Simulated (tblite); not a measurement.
# C6H10AsB: the cost of one run

Programs: tblite 0.8.0 and PySCF 2.14.0, with density-fitted response routines of our own. Each step states its level of theory. These are calculated values for one molecule in the gas phase, unless marked as measured. Atoms are numbered from 0 throughout.

## Step 1: Starting geometry

18 atoms, charge 0, multiplicity 1; geometry from: force field or distance geometry start.

Bonds of the start (Å): C0–C1 1.22, C1–C2 1.42, C2–C3 1.20, C3–C4 1.48, C4–B5 1.60, B5–As6 2.03, As6–C7 1.98, C0–H8 1.06, C4–H9 1.11, C4–H10 1.11, B5–H11 1.21, B5–H12 1.20, As6–H13 1.56, As6–H14 1.56, C7–H15 1.11, C7–H16 1.11, C7–H17 1.11.

## Step 2: Optimising the geometry with GFN2-xTB

What the job is given:

```
{"job": {"kind": "relax", "xc": "GFN2-xTB", "basis": "xTB"}, "charge": 0, "multiplicity": 1}
C      1.526800     3.810600     0.128200
C      1.481700     2.593200     0.135600
C      1.435700     1.171300     0.173100
C      1.389600    -0.029600     0.168300
C      1.326600    -1.509700     0.205300
B      0.219700    -1.971500    -0.851700
As    -0.983100    -0.457900    -1.482100
C     -2.291500     0.066100    -0.084800
H      1.541600     4.870000     0.131800
H      2.345500    -1.851100    -0.085600
H      1.111400    -1.895400     1.219100
H      0.811900    -2.378300    -1.821500
H     -0.402200    -2.891000    -0.405800
H     -1.818600    -0.896300    -2.724500
H     -0.078800     0.783000    -1.747200
H     -2.410300    -0.700700     0.709400
H     -3.268100     0.275800    -0.570200
H     -1.946600     1.017900     0.361600
```

The run is started by

```sh
> OMP_NUM_THREADS=1 python probes_run.py task.json out
```

This one command runs all jobs of the session in turn.

Q: Estimate the wall time of this first job on 1 thread of Intel Xeon at 2.70GHz, shared host.

About 1.7 s.
